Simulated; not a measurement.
# In3OF: response at fixed volumes, part 2 of 3

This session takes In3OF and sets out to find the volume at zero pressure and see how it responds at chosen volumes.

DFT PBEsol, scalar-relativistic, plane waves, PAW. The steps go on from the part before. This is a trial structure built by rule; it need not be a known or stable form of this composition.

**10. Optical spectrum at 0.872 V0**

input.yaml

```yaml
crystal:
  lattice:
    - [4.605, 0.0, 0.0]
    - [0.0, 4.605, 0.0]
    - [0.0, 0.0, 4.605]
  atoms:
    - { symbol: F, position: [0.0, 0.0, 0.0] }
    - { symbol: O, position: [0.5, 0.5, 0.5] }
    - { symbol: In, position: [0.5, 0.5, 0.0] }
    - { symbol: In, position: [0.5, 0.0, 0.5] }
    - { symbol: In, position: [0.0, 0.5, 0.5] }
basis:
  ecutwfc: 420
kpoints:
  mp_grid: { grid: [8, 8, 8] }
hamiltonian:
  xc: pbesol
scf:
  occupations: { method: fermi_dirac, width: 0.15 }
  n_extra_bands: 20
output:
  eigenvalues: true
  optics: { e_range: [0, 14], sigma: 0.1, nscf_kmesh: { grid: [12, 12, 12] } }
```

Started as:

```
$ dft run input.yaml --threads 1 --pin off --max-ram 2560MiB --backend cpu --events-out ev --progress --plain --runs-dir out
```

Log:

```text
Warning: RAYON_NUM_THREADS=1 ignored (pool sized by the plan → 1); use --threads N
scf.n_extra_bands = 20 over 26 filled bands (N_el = 52.0): the run solves 46 bands
Engine: dft, aarch64-unknown-linux-gnu
Pseudopotentials: kind: paw
Pseudopotential: F, paw, valence charge 7, recommended cutoff 420 eV (normal), F.paw
Pseudopotential: O, paw, valence charge 6, recommended cutoff 420 eV (normal), O.paw
Pseudopotential: In, paw, valence charge 13, recommended cutoff 420 eV (normal), In.paw
Functional definition: PBEsol
  exchange = pbesol_x
  correlation = pbesol_c
Crystal: 5 atoms, lattice volume = 97.654 Å³
Basis set: ecut = 420 eV, 1935 PW (Γ)
Bands: 46, of which v1, the nominal top of the filled ones, is band 26 counted from 1 (25 counted from 0)
Symmetry: 48 space group operations
Space group: Pm-3m (ITA 221), of the structure as read, at distance tolerance 4.6e-5 Å
k-points: 35 of 512
Non-local potential: F, projectors of the file, l = 0: 2, l = 1: 2, l = 2: 1
Non-local potential: O, projectors of the file, l = 0: 2, l = 1: 2, l = 2: 1
Non-local potential: In, projectors of the file, l = 0: 2, l = 1: 2, l = 2: 2, l = 3: 2
PAW form: soft (Blöchl's): semilocal exchange-correlation on the pseudo side does not see the compensation charge
PAW frozen core: F, regenerated for the run's functional, and the local potential with it (the file was generated under x = pbe(κ = 0.804, μ = 0.2195149727645171), c = pbe(β = 0.06672455060314922))
PAW frozen core: O, regenerated for the run's functional, and the local potential with it (the file was generated under x = pbe(κ = 0.804, μ = 0.2195149727645171), c = pbe(β = 0.06672455060314922))
PAW frozen core: In, regenerated for the run's functional, and the local potential with it (the file was generated under x = pbe(κ = 0.804, μ = 0.2195149727645171), c = pbe(β = 0.06672455060314922))
PAW one-centre angular grid: F, 110 points (default); XC on 64 Gauss nodes
PAW one-centre angular grid: O, 110 points (default); XC on 64 Gauss nodes
PAW one-centre angular grid: In, 590 points (default); XC on 64 Gauss nodes
Initial density: superposition of atomic densities (neutral atoms: chi_scale 0, normalization atom), corrected by the library's trained network
Initial wavefunctions: pseudopotential atomic-orbital guess
Functional: x = pbesol(κ = 0.804, μ = 0.12345679012345678), c = pbesol(β = 0.046)
SCF iter   1: F=—  HF=-17934.424677 eV  |F-HF|=—  |Δ(HF+E_count)|=         —  Δρ=2.37e-2  dr2=7.07e-1  ethr=1.77e-3  ⟨swp⟩=6.2  Hψ=7819  notcnv=0  defer=257
preconditioner: auto → Kerker (q_TF=auto, 2.456 Å⁻¹)  [metal: Δε(μ)=0.064 eV  Ē_g=20.640 eV  σ=0.150 eV  W_gap=0.11  n_scr=26 (ndim 8)  ℏωp=27.1 eV  f_vac=0.000  D(μ)=2.46/eV (n_scr^D=18)]
SCF iter   2: F=—  HF=-17934.347393 eV  |F-HF|=—  |Δ(HF+E_count)|=   7.73e-2  Δρ=1.18e-2  dr2=2.28e-1  ethr=1.36e-3  ⟨swp⟩=1.4  Hψ=1905  notcnv=0  defer=271
SCF iter   3: F=—  HF=-17934.311214 eV  |F-HF|=—  |Δ(HF+E_count)|=   3.62e-2  Δρ=1.84e-3  dr2=1.28e-2  ethr=4.39e-4  ⟨swp⟩=1.7  Hψ=1365  notcnv=0  defer=271
SCF iter   4: F=—  HF=-17934.307891 eV  |F-HF|=—  |Δ(HF+E_count)|=   3.32e-3  Δρ=7.13e-4  dr2=1.19e-3  ethr=2.47e-5  ⟨swp⟩=1.7  Hψ=1611  notcnv=0  defer=303
SCF iter   5: F=—  HF=-17934.307641 eV  |F-HF|=—  |Δ(HF+E_count)|=   2.50e-4  Δρ=2.26e-4  dr2=1.09e-4  ethr=2.29e-6  ⟨swp⟩=1.8  Hψ=1512  notcnv=0  defer=312
SCF iter   6: F=—  HF=-17934.307620 eV  |F-HF|=—  |Δ(HF+E_count)|=   2.09e-5  Δρ=6.09e-5  dr2=6.21e-6  ethr=2.09e-7  ⟨swp⟩=2.3  Hψ=2095  notcnv=0  defer=313
SCF iter   7: F=—  HF=-17934.307614 eV  |F-HF|=—  |Δ(HF+E_count)|=   6.82e-6  Δρ=1.37e-5  dr2=1.77e-7  ethr=1.19e-8  ⟨swp⟩=2.6  Hψ=2144  notcnv=0  defer=313
SCF iter   8: F=—  HF=-17934.307618 eV  |F-HF|=—  |Δ(HF+E_count)|=   4.29e-6  Δρ=3.83e-6  dr2=1.40e-8  ethr=3.41e-10  ⟨swp⟩=2.9  Hψ=2292  notcnv=0  defer=313
SCF iter   9: F=—  HF=-17934.307618 eV  |F-HF|=—  |Δ(HF+E_count)|=  4.15e-10  Δρ=1.03e-6  dr2=1.10e-9  ethr=2.68e-11  ⟨swp⟩=3.0  Hψ=2252  notcnv=0  defer=313
SCF iter  10: F=—  HF=-17934.307618 eV  |F-HF|=—  |Δ(HF+E_count)|=  1.49e-10  Δρ=2.91e-7  dr2=9.29e-11  ethr=2.12e-12  ⟨swp⟩=2.0  Hψ=2191  notcnv=0  defer=313
SCF iter  11: F=-17934.307618 eV  HF=-17934.307618 eV  |F-HF|=3.64e-12  |Δ(HF+E_count)|=  2.18e-11  Δρ=6.43e-8  dr2=3.48e-12  ethr=1.00e-12  ⟨swp⟩=11.5  Hψ=7229  notcnv=0
SCF 1 converged in 11 iterations: F = -17934.307618 eV  dr2 = 3.48e-12
NSCF: frozen V_eff on 84 k-points
Optics k sum: 0 of 84 k-points
[...]
SCF converged after 11 iterations
Free energy (F): -17934.307618 eV
Harris-Foulkes:  -17934.307618 eV  (|F-HF|=3.64e-12)
Internal energy: -17934.145012 eV  (E = F + TS)
E sigma→0 (E₀):  -17934.226315 eV
Entropy (-TS):   -0.162606 eV (-32.521 meV/atom)
Fermi energy:    8.636525 eV
--- Per-component energies (eV) ---
  E_band       = -132.705665
  E_kinetic    = 1105.445751
  E_local      = -4350.476977  (includes V_loc(G=0)·N_el)
  E_nonlocal   = 1226.831812
  E_hartree    = 1687.399679
  E_xc         = -794.317940
  E_vxc        = -496.685605  (∫ρ·V_xc dr)
  E_paw        = -12587.371091  (= ΣΔE_a)
  E_vpaw       = -992.624344  (= ΣTr[D̂ρ^β])
  E_aug_tail   = 0.004411  (compensation charges beyond the density's cutoff)
  E_ewald      = -4222.446094
  E_core_change = 0.785438  (= ΣΔE_core)
  E_smearing   = -0.162606  (= −TS)
  E_closure    = 0.000000  (closes the sum)
  Σ components = -17934.307618   (vs F -17934.307618, Δ=0.00e0)
--- Band table (eV; the first three rows and the last of 35) ---
  k-point 0: bands = ["-12.8790", "-11.0978", "-6.0538", "-6.0538", "-6.0538", "-5.8840", "-5.8840", "-5.6877", "-5.6877", "-5.6877", "-5.5878", "-5.5878", "-5.5271", "-5.4434", "-5.4434", "-5.4434", "-5.0264", "2.2679", "2.7590", "2.7590", "2.7590", "5.2527", "5.2527", "5.2527", "7.0516", "7.0516", "11.1121", "11.1121", "11.1121", "13.7609", "13.7609", "13.7609", "17.4105", "17.4105", "17.4105", "17.6711", "17.6711", "17.7306", "19.8223", "19.8223", "19.8223", "22.0479", "24.2316", "24.2316", "24.2316", "25.1450"]
  k-point 1: bands = ["-12.8779", "-11.0699", "-6.0504", "-6.0352", "-6.0352", "-5.8815", "-5.8712", "-5.6911", "-5.6891", "-5.6891", "-5.6191", "-5.5874", "-5.5378", "-5.4705", "-5.4705", "-5.4434", "-5.0587", "1.9547", "2.8076", "2.8076", "2.9572", "5.2545", "5.2545", "5.3178", "7.1118", "7.2620", "11.1278", "11.1278", "11.1416", "13.1967", "13.4276", "13.4276", "17.4822", "17.6270", "17.6535", "17.6535", "18.0386", "18.5042", "19.5204", "20.1518", "20.1518", "21.4383", "23.4065", "23.4065", "24.7442", "25.0550"]
  k-point 2: bands = ["-12.8754", "-11.0002", "-6.0421", "-5.9813", "-5.9813", "-5.8754", "-5.8362", "-5.7114", "-5.6996", "-5.6939", "-5.6939", "-5.5866", "-5.5677", "-5.5436", "-5.5436", "-5.4434", "-5.1225", "1.5702", "2.9278", "2.9278", "3.0211", "5.2562", "5.2562", "5.6040", "7.2745", "7.5965", "11.1877", "11.1877", "11.4572", "12.2139", "12.7485", "12.7485", "17.0784", "17.6929", "18.0514", "18.0514", "18.6608", "19.3615", "20.2976", "20.4874", "21.0608", "21.0608", "22.5932", "22.5932", "23.8995", "26.6437"]
  k-point 34: bands = ["-12.8671", "-10.4351", "-6.1157", "-6.1157", "-6.1157", "-5.8834", "-5.8834", "-5.8834", "-5.8609", "-5.6723", "-5.6723", "-5.6723", "-5.6403", "-5.6403", "-5.5011", "-5.5011", "-5.5011", "2.2758", "2.2758", "2.2758", "4.5967", "4.5967", "4.5967", "8.5664", "8.5664", "8.5664", "8.9006", "8.9006", "8.9006", "10.2140", "14.6764", "17.0289", "17.0289", "18.6742", "18.6742", "18.6742", "20.8642", "20.8642", "20.8642", "22.5598", "22.5598", "22.5598", "23.5675", "23.5675", "23.5675", "24.0080"]
```

Run time: 4.9 min. Hardware: 1 thread of Arm Neoverse N1, shared host; peak memory 1.4 GiB.

The spectrum is a sum over interband transitions of independent particles, without local fields or excitons. The Drude term is undamped. The solved bands cover transitions up to 12.0 eV in what follows. From optics.tsv, light polarised along x (all directions alike):

| E (eV) | ε₁ | ε₂ |
| --- | --- | --- |
| 0.4 | -20.41 | 54.41 |
| 0.8 | -2.50 | 28.38 |
| 1.2 | 0.75 | 23.51 |
| 1.6 | -6.23 | 16.34 |
| 2.0 | -3.74 | 10.25 |
| 2.4 | -1.69 | 7.67 |
| 2.8 | -0.24 | 6.43 |
| 3.2 | 0.52 | 5.65 |
| 3.6 | 2.71 | 6.25 |
| 4.0 | 1.51 | 9.23 |
| 4.4 | -2.44 | 7.60 |
| 4.8 | -1.95 | 5.41 |
| 5.2 | -1.92 | 4.37 |
| 5.6 | -1.49 | 3.43 |
| 6.0 | -0.85 | 3.18 |
| 6.4 | -0.85 | 3.50 |
| 6.8 | -0.70 | 2.93 |
| 7.2 | -0.69 | 3.19 |
| 7.6 | -1.04 | 2.96 |
| 8.0 | -1.27 | 2.79 |
| 8.4 | -1.65 | 1.85 |
| 8.8 | -1.31 | 1.47 |
| 9.2 | -0.98 | 1.20 |
| 9.6 | -0.80 | 1.05 |
| 10.0 | -0.67 | 0.83 |
| 10.4 | -0.54 | 0.62 |
| 10.8 | -0.19 | 0.50 |
| 11.2 | -0.01 | 0.61 |
| 11.6 | 0.10 | 0.58 |
| 12.0 | 0.20 | 0.59 |

**11. Single point at 0.974 V0**

input.yaml, as its differences from that of step 10:

```diff
@@ -2,5 +2,5 @@
   lattice:
-    - [4.605, 0.0, 0.0]
-    - [0.0, 4.605, 0.0]
-    - [0.0, 0.0, 4.605]
+    - [4.7779, 0.0, 0.0]
+    - [0.0, 4.7779, 0.0]
+    - [0.0, 0.0, 4.7779]
   atoms:
@@ -19,5 +19,5 @@
   occupations: { method: fermi_dirac, width: 0.15 }
-  n_extra_bands: 20
 output:
+  forces: true
+  stress: true
   eigenvalues: true
-  optics: { e_range: [0, 14], sigma: 0.1, nscf_kmesh: { grid: [12, 12, 12] } }
```

Started as:

```
$ dft run input.yaml --threads 1 --pin off --max-ram 2560MiB --backend cpu --events-out ev --progress --plain --runs-dir out
```

Log (excerpt; [...] marks lines left out):

```text
Warning: RAYON_NUM_THREADS=1 ignored (pool sized by the plan → 1); use --threads N
band count auto-derived: 33 (N_el = 52.0; filled up to band 26; 32 by the electrons, moments and atoms)
[...]
Pseudopotentials: kind: paw
Pseudopotential: F, paw, valence charge 7, recommended cutoff 420 eV (normal), F.paw
Pseudopotential: O, paw, valence charge 6, recommended cutoff 420 eV (normal), O.paw
[...]
  atom   2  O      0.00000000    -0.00000000     0.00000000
  atom   3  In     0.00000000     0.00000000     0.00000000
  atom   4  In     0.00000000    -0.00000000     0.00000000
  atom   5  In     0.00000000     0.00000000     0.00000000
[...]
--- Stress (GPa, compression-positive) ---
        0.900395      -0.000000       0.000000
        0.000000       0.900395       0.000000
        0.000000       0.000000       0.900395
  P = ⅓ Tr σ = 0.9004 GPa (9.004 kbar)
--- Band table (eV; the first three rows and the last of 35) ---
[...]
```

Wall time 13 s (1 thread of Arm Neoverse N1, shared host); peak memory 0.43 GiB.

**12. Phonons at Γ at 0.974 V0**

input.yaml, as its differences from that of step 11:

```diff
@@ -20,4 +20,5 @@
 output:
-  forces: true
-  stress: true
   eigenvalues: true
+phonons:
+  method: dfpt
+  eigenvectors: true
```

Started as:

```
$ dft run input.yaml --threads 1 --pin off --max-ram 2560MiB --backend cpu --events-out ev --progress --plain --runs-dir out
```

Log:

```text
Warning: RAYON_NUM_THREADS=1 ignored (pool sized by the plan → 1); use --threads N
band count auto-derived: 33 (N_el = 52.0; filled up to band 26; 32 by the electrons, moments and atoms)
zone centre: on kpoints.mp_grid the ground state, and the responses unless they are solved on pairs of k-points, stand on 125 of the mesh's 512 k-points, reduced under 8 symmetry operations, with k and −k counted as one. Each operation leaves every solved displacement unchanged or reverses it
Engine: dft, aarch64-unknown-linux-gnu
Pseudopotentials: kind: paw
Pseudopotential: F, paw, valence charge 7, recommended cutoff 420 eV (normal), F.paw
Pseudopotential: O, paw, valence charge 6, recommended cutoff 420 eV (normal), O.paw
Pseudopotential: In, paw, valence charge 13, recommended cutoff 420 eV (normal), In.paw
Functional definition: PBEsol
  exchange = pbesol_x
  correlation = pbesol_c
Crystal: 5 atoms, lattice volume = 109.071 Å³
Basis set: ecut = 420 eV, 2103 PW (Γ), exchange–correlation on 64×64×64 points (8 copies of the dense FFT grid, shifted against one another)
Bands: 33, of which v1, the nominal top of the filled ones, is band 26 counted from 1 (25 counted from 0)
Symmetry: 48 space group operations
k-points: 125 of 512 (irreducible under 8 space group operations)
Non-local potential: F, projectors of the file, l = 0: 2, l = 1: 2, l = 2: 1
Non-local potential: O, projectors of the file, l = 0: 2, l = 1: 2, l = 2: 1
Non-local potential: In, projectors of the file, l = 0: 2, l = 1: 2, l = 2: 2, l = 3: 2
PAW form: soft (Blöchl's): semilocal exchange-correlation on the pseudo side does not see the compensation charge
PAW frozen core: F, regenerated for the run's functional, and the local potential with it (the file was generated under x = pbe(κ = 0.804, μ = 0.2195149727645171), c = pbe(β = 0.06672455060314922))
PAW frozen core: O, regenerated for the run's functional, and the local potential with it (the file was generated under x = pbe(κ = 0.804, μ = 0.2195149727645171), c = pbe(β = 0.06672455060314922))
PAW frozen core: In, regenerated for the run's functional, and the local potential with it (the file was generated under x = pbe(κ = 0.804, μ = 0.2195149727645171), c = pbe(β = 0.06672455060314922))
PAW one-centre angular grid: F, 110 points (default); XC on 64 Gauss nodes
PAW one-centre angular grid: O, 110 points (default); XC on 64 Gauss nodes
PAW one-centre angular grid: In, 590 points (default); XC on 64 Gauss nodes
Initial density: superposition of atomic densities (neutral atoms: chi_scale 0, normalization atom), corrected by the library's trained network
Initial wavefunctions: pseudopotential atomic-orbital guess
Functional: x = pbesol(κ = 0.804, μ = 0.12345679012345678), c = pbesol(β = 0.046)
SCF iter   1: F=—  HF=-17934.613365 eV  |F-HF|=—  |Δ(HF+E_count)|=         —  Δρ=1.53e-2  dr2=2.78e-1  ethr=1.77e-3  ⟨swp⟩=6.7  Hψ=18387  notcnv=0
preconditioner: auto → Kerker (q_TF=auto, 2.411 Å⁻¹)  [metal: Δε(μ)=0.024 eV  Ē_g=14.400 eV  σ=0.150 eV  W_gap=0.04  n_scr=26 (ndim 8)  ℏωp=25.6 eV  f_vac=0.000  D(μ)=2.39/eV (n_scr^D=18)]
SCF iter   2: F=—  HF=-17934.575926 eV  |F-HF|=—  |Δ(HF+E_count)|=   3.74e-2  Δρ=6.25e-3  dr2=6.03e-2  ethr=5.35e-4  ⟨swp⟩=1.0  Hψ=5128  notcnv=0
SCF iter   3: F=—  HF=-17934.566428 eV  |F-HF|=—  |Δ(HF+E_count)|=   9.50e-3  Δρ=9.25e-4  dr2=2.60e-3  ethr=1.16e-4  ⟨swp⟩=2.0  Hψ=4665  notcnv=0
SCF iter   4: F=—  HF=-17934.565837 eV  |F-HF|=—  |Δ(HF+E_count)|=   5.91e-4  Δρ=3.60e-4  dr2=4.16e-4  ethr=5.00e-6  ⟨swp⟩=1.7  Hψ=4394  notcnv=0
SCF iter   5: F=—  HF=-17934.565760 eV  |F-HF|=—  |Δ(HF+E_count)|=   7.74e-5  Δρ=1.30e-4  dr2=4.94e-5  ethr=8.00e-7  ⟨swp⟩=1.8  Hψ=4273  notcnv=0
SCF iter   6: F=—  HF=-17934.565751 eV  |F-HF|=—  |Δ(HF+E_count)|=   8.97e-6  Δρ=4.03e-5  dr2=4.03e-6  ethr=9.50e-8  ⟨swp⟩=2.0  Hψ=5146  notcnv=0
SCF iter   7: F=—  HF=-17934.565750 eV  |F-HF|=—  |Δ(HF+E_count)|=   7.39e-7  Δρ=1.83e-5  dr2=3.22e-7  ethr=7.74e-9  ⟨swp⟩=2.9  Hψ=7466  notcnv=0
SCF iter   8: F=—  HF=-17934.565750 eV  |F-HF|=—  |Δ(HF+E_count)|=   6.67e-8  Δρ=4.73e-6  dr2=3.50e-8  ethr=6.20e-10  ⟨swp⟩=2.0  Hψ=6759  notcnv=0
SCF iter   9: F=—  HF=-17934.565750 eV  |F-HF|=—  |Δ(HF+E_count)|=   4.14e-9  Δρ=1.12e-6  dr2=1.41e-9  ethr=6.72e-11  ⟨swp⟩=2.0  Hψ=4801  notcnv=0
SCF iter  10: F=—  HF=-17934.565750 eV  |F-HF|=—  |Δ(HF+E_count)|=  3.75e-10  Δρ=2.92e-7  dr2=9.57e-11  ethr=2.71e-12  ⟨swp⟩=2.3  Hψ=5303  notcnv=0
SCF iter  11: F=-17934.565750 eV  HF=-17934.565750 eV  |F-HF|=0.00e0  |Δ(HF+E_count)|=  6.18e-11  Δρ=7.54e-8  dr2=5.58e-12  ethr=1.00e-12  ⟨swp⟩=5.7  Hψ=17166  notcnv=0
SCF 1 converged in 11 iterations: F = -17934.565750 eV  dr2 = 5.58e-12
DFPT response loops at Γ: preconditioner auto → Kerker (q_TF=auto, 2.411 Å⁻¹) (partly filled bands, converged f_vac=0.000); β = 1.00, the filter's whole step (`scf.mixing.beta` (0.50) is not read by the response loops under this deck's `scf.mixing.preconditioner`; to damp them name `kerker` or `kerker_dos`, under which they read `scf.mixing.beta`, and type it under 1.00, their step now; both keys bind the ground state too); Broyden in place of MSR1
SCF converged after 11 iterations
Free energy (F): -17934.565750 eV
Harris-Foulkes:  -17934.565750 eV  (|F-HF|=0.00e0)
Internal energy: -17934.407939 eV  (E = F + TS)
E sigma→0 (E₀):  -17934.486844 eV
Entropy (-TS):   -0.157811 eV (-31.562 meV/atom)
Fermi energy:    7.174693 eV
--- Per-component energies (eV) ---
  E_band       = -195.034735
  E_kinetic    = 1098.953098
  E_local      = -4589.018463  (includes V_loc(G=0)·N_el)
  E_nonlocal   = 1225.960476
  E_hartree    = 1776.426019
  E_xc         = -792.190133
  E_vxc        = -493.697660  (∫ρ·V_xc dr)
  E_paw        = -12585.682230  (= ΣΔE_a)
  E_vpaw       = -990.088542  (= ΣTr[D̂ρ^β])
  E_aug_tail   = 0.004409  (compensation charges beyond the density's cutoff)
  E_ewald      = -4069.646553
  E_core_change = 0.785438  (= ΣΔE_core)
  E_smearing   = -0.157811  (= −TS)
  E_closure    = 0.000000  (closes the sum)
  Σ components = -17934.565750   (vs F -17934.565750, Δ=0.00e0)
--- Band table (eV; the first three rows and the last of 125) ---
  k-point 0: bands = ["-13.9557", "-11.5536", "-7.2877", "-7.2877", "-7.2877", "-7.1981", "-7.1981", "-7.0529", "-7.0529", "-7.0529", "-6.9403", "-6.9231", "-6.9231", "-6.8374", "-6.8374", "-6.8374", "-6.4721", "1.1063", "2.1379", "2.1379", "2.1379", "4.2126", "4.2126", "4.2126", "5.3928", "5.3928", "9.6046", "9.6046", "9.6046", "11.9944", "11.9944", "11.9944", "15.5779"]
  k-point 1: bands = ["-13.9551", "-11.5311", "-7.2850", "-7.2736", "-7.2736", "-7.1964", "-7.1889", "-7.0556", "-7.0536", "-7.0536", "-6.9481", "-6.9432", "-6.9228", "-6.8565", "-6.8565", "-6.8374", "-6.4973", "0.9729", "2.1139", "2.1781", "2.1781", "4.2120", "4.2120", "4.2625", "5.4422", "5.6577", "9.5962", "9.6202", "9.6202", "11.4973", "11.7088", "11.7088", "15.5980"]
  k-point 2: bands = ["-13.9537", "-11.4752", "-7.2782", "-7.2332", "-7.2332", "-7.1923", "-7.1637", "-7.0624", "-7.0555", "-7.0555", "-7.0024", "-6.9701", "-6.9221", "-6.9087", "-6.9087", "-6.8374", "-6.5493", "0.7304", "1.9924", "2.2787", "2.2787", "4.2084", "4.2084", "4.4816", "5.5731", "6.1201", "9.6788", "9.6788", "9.7880", "10.6295", "11.1098", "11.1098", "14.9662"]
  k-point 124: bands = ["-13.9487", "-11.0287", "-7.2867", "-7.2867", "-7.2867", "-7.1889", "-7.1889", "-7.1889", "-7.1804", "-7.0214", "-7.0214", "-6.9899", "-6.9899", "-6.9899", "-6.8954", "-6.8954", "-6.8954", "1.3346", "1.3346", "1.3346", "3.6665", "3.6665", "3.6665", "7.2492", "7.2492", "7.2492", "7.3316", "7.3316", "7.3316", "8.6276", "13.0148", "15.0122", "15.0122"]
--- Phonons (Γ-DFPT): 4 representative perturbations + reference, on 125 of 512 k-points (Σ response iterations 12) ---
  k mesh reduced under 8 symmetry operations, with k and −k counted as one. Each operation leaves every solved displacement unchanged or reverses it
  ASR residual: 1.892e-4 → 0.000e0 eV/Å²; symmetrization residual: 6.766e-6 eV/Å²
  ASR residual per site (eV/Å²): 1.89e-4 1.57e-4 4.34e-5 4.34e-5 4.34e-5
  Γ frequencies (cm⁻¹): -320.07 -320.07 -320.07 -127.85 -127.85 -127.85 -61.00 -61.00 -61.00 0.00 0.00 0.00 126.55 126.55 126.55
  non-analytic LO–TO correction: not included (Born effective charges unavailable; polar crystals: no LO–TO splitting at Γ)
```

Wall time 6.5 min (1 thread of Arm Neoverse N1, shared host); peak memory 1.8 GiB.

The optical modes at Γ, the three translations left out (i: imaginary):

| cm⁻¹ | THz | modes |
| --- | --- | --- |
| 320i | 9.60i | 3 |
| 128i | 3.83i | 3 |
| 61i | 1.83i | 3 |
| 127 | 3.79 | 3 |

Displacements in the most unstable mode (320i cm⁻¹), eigenvector over the root of the mass, scaled so that the longest move is 1. It is one member of a degenerate level, so its direction within the level is arbitrary.

| atom | x | y | z |
| --- | --- | --- | --- |
| F1 | 0.00 | -0.01 | -0.21 |
| O2 | 0.00 | 0.05 | 1.00 |
| In3 | 0.00 | 0.00 | 0.03 |
| In4 | 0.00 | 0.00 | -0.07 |
| In5 | 0.00 | 0.00 | -0.07 |

Displacements in the highest mode (127 cm⁻¹), eigenvector over the root of the mass, scaled so that the longest move is 1. It is one member of a degenerate level, so its direction within the level is arbitrary.

| atom | x | y | z |
| --- | --- | --- | --- |
| F1 | 0.01 | -0.12 | 0.30 |
| O2 | 0.01 | -0.29 | 0.71 |
| In3 | 0.01 | -0.17 | -0.99 |
| In4 | 0.01 | 0.41 | 0.42 |
| In5 | -0.02 | -0.17 | 0.42 |

(Part 2 of 3 ends here.)
